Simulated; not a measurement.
# Li3Ag: the cost of one run

Computed with an electronic-structure code (DFT PBE, scalar-relativistic, plane waves, PAW, unless a step's input says otherwise).

1 further run of the same task is left out (it didn't finish).

### Step 1. The structure to begin with

It takes space group Fm-3m (No. 225, cubic). Conventional cell: a = 6.404 Å, b = 6.404 Å, c = 6.404 Å, α = 90.00°, β = 90.00°, γ = 90.00°. Around Li (site symmetry -43m) lie 4 Li at 2.77 Å and 4 Ag at 2.77 Å. Around Li (site symmetry m-3m) lie 8 Li at 2.77 Å. Ag (site symmetry m-3m) has 8 Li at 2.77 Å as nearest neighbours.

Coordinates:

```
CELL_PARAMETERS angstrom
0.00000 3.20195 3.20195
3.20195 0.00000 3.20195
3.20195 3.20195 0.00000
ATOMIC_POSITIONS crystal
Li 0.25000 0.25000 0.25000
Li 0.75000 0.75000 0.75000
Li 0.50000 0.50000 0.50000
Ag 0.00000 0.00000 0.00000
```

The structure comes from the Materials Project (structure only).

### Step 2. Another functional, on a distorted cell: LDA

What differs from the listed cell: strain xx, yy, zz, yz, xz, xy = +2.5, +2.5, +2.5, +0.0, +0.0, +0.0 %.

Input file input.yaml:

```yaml
crystal:
  lattice:
    - [0.0, 3.2812623015, 3.2812623015]
    - [3.2812623015, 0.0, 3.2812623015]
    - [3.2812623015, 3.2812623015, 0.0]
  atoms:
    - { symbol: Li, position: [0.25, 0.25, 0.25] }
    - { symbol: Li, position: [0.75, 0.75, 0.75] }
    - { symbol: Li, position: [0.5, 0.5, 0.5] }
    - { symbol: Ag, position: [0.0, 0.0, 0.0] }
basis:
  ecutwfc: 420
kpoints:
  mp_grid: { grid: [12, 12, 12] }
hamiltonian:
  xc: lda
scf:
  occupations: { method: gaussian, width: 0.1 }
output:
  forces: true
  stress: true
  eigenvalues: true
  write_density: true
  write_potential: true
  elf: true
  volumetric_format: npy
```

Command:

```sh
$ dft run input.yaml --threads 1 --pin off --max-ram 1331MiB --backend cpu --events-out ev --progress --plain --runs-dir out
```

**Question.** How long does this run take on 1 thread of an x86-64 CPU, shared host, and how much memory does it need?

About 3.3 s, with a peak of 0.38 GiB.
